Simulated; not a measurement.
# Relaxation of CaCrO2

Method: DFT, PBEsol, with U_eff = 3.55 eV on Cr d, spin-orbit coupling, plane waves, PAW.

## (1) Geometry

Symmetry: P4/mmm, No. 123, tetragonal system. The conventional cell has a = 3.948 Å, b = 3.948 Å, c = 3.404 Å, α = 90.00°, β = 90.00°, γ = 90.00°. Ca (site symmetry 4/mmm) has 8 O at 2.61 Å as nearest neighbours. Cr (site symmetry 4/mmm) has 4 O at 1.97 Å as nearest neighbours. O (site symmetry mmm) has 2 Cr at 1.97 Å and 4 Ca at 2.61 Å as nearest neighbours.

Symmetry-reduced, conventional setting; the input below types the cell that was run:

```cif
data_structure
_symmetry_space_group_name_H-M 'P4/mmm'
_symmetry_Int_Tables_number 123
_cell_length_a 3.9482
_cell_length_b 3.9482
_cell_length_c 3.4038
_cell_angle_alpha 90.000
_cell_angle_beta 90.000
_cell_angle_gamma 90.000
_cell_volume 53.06
loop_
_atom_site_label
_atom_site_type_symbol
_atom_site_symmetry_multiplicity
_atom_site_Wyckoff_symbol
_atom_site_fract_x
_atom_site_fract_y
_atom_site_fract_z
_atom_site_occupancy
Ca1 Ca 1 d 0.50000 0.50000 0.50000 1
Cr1 Cr 1 a 0.00000 0.00000 0.00000 1
O1 O 2 f 0.50000 0.00000 0.00000 1
```

It starts from an earlier solution of the starting cell (checkpoint.read).

## (2) The relaxation

Input file input.yaml:

```yaml
crystal:
  lattice:
    - [3.948229, 0.0, 0.0]
    - [0.0, 3.948229, 0.0]
    - [0.0, 0.0, 3.403849]
  atoms:
    - { symbol: Ca, position: [0.5, 0.5, 0.5] }
    - { symbol: Cr, position: [0.0, 0.0, 0.0], spin: 3, spin_axis: [0.38925, 0.60329, -0.69608] }
    - { symbol: O, position: [0.5, 0.0, 0.0] }
    - { symbol: O, position: [0.0, 0.5, 0.0] }
kpoints:
  mp_grid: { grid: [5, 5, 5], shift: [0, 0, 0] }
magnetization:
  noncollinear: true
  spin_orbit: true
scf:
  occupations: { method: cold, width: 0.0822 }
  lower_state_search: "off"
hamiltonian:
  pseudopotentials: { kind: paw_fr }
  xc: pbesol
  hubbard:
    projectors: all-electron-ortho-atomic
    sites: [{ species: Cr, l: d, u_eff: 3.55 }]
basis:
  ecutwfc: 420
  fft_grid_basis: typed
relax:
  max_steps: 60
  cell: { p_target: 0.0 }
  f_tol: 0.03
output:
  forces: true
  stress: true
  eigenvalues: true
  bader: true
  populations: true
  elf: true
  write_potential: true
  volumetric_format: npy
  dos:
    e_range: [-12, 8]
    de: 0.05
    projected: { site_lists: { Ca: [Ca], Cr: [Cr], O: [O] } }
    method: { smearing: { sigma: 0.1, scheme: gaussian } }
  write_density: true
checkpoint:
  read: saved_state
```

Started as:

```console
$ dft run input.yaml --threads 2 --pin off --max-ram 2560MiB --backend cpu --events-out ev --progress --plain --runs-dir out
```

Q: Estimate wall time and peak memory on 2 threads of Intel Xeon Platinum 8375C at 2.90GHz (Ice Lake), shared host.

About 3 min, with a peak of 0.94 GiB.
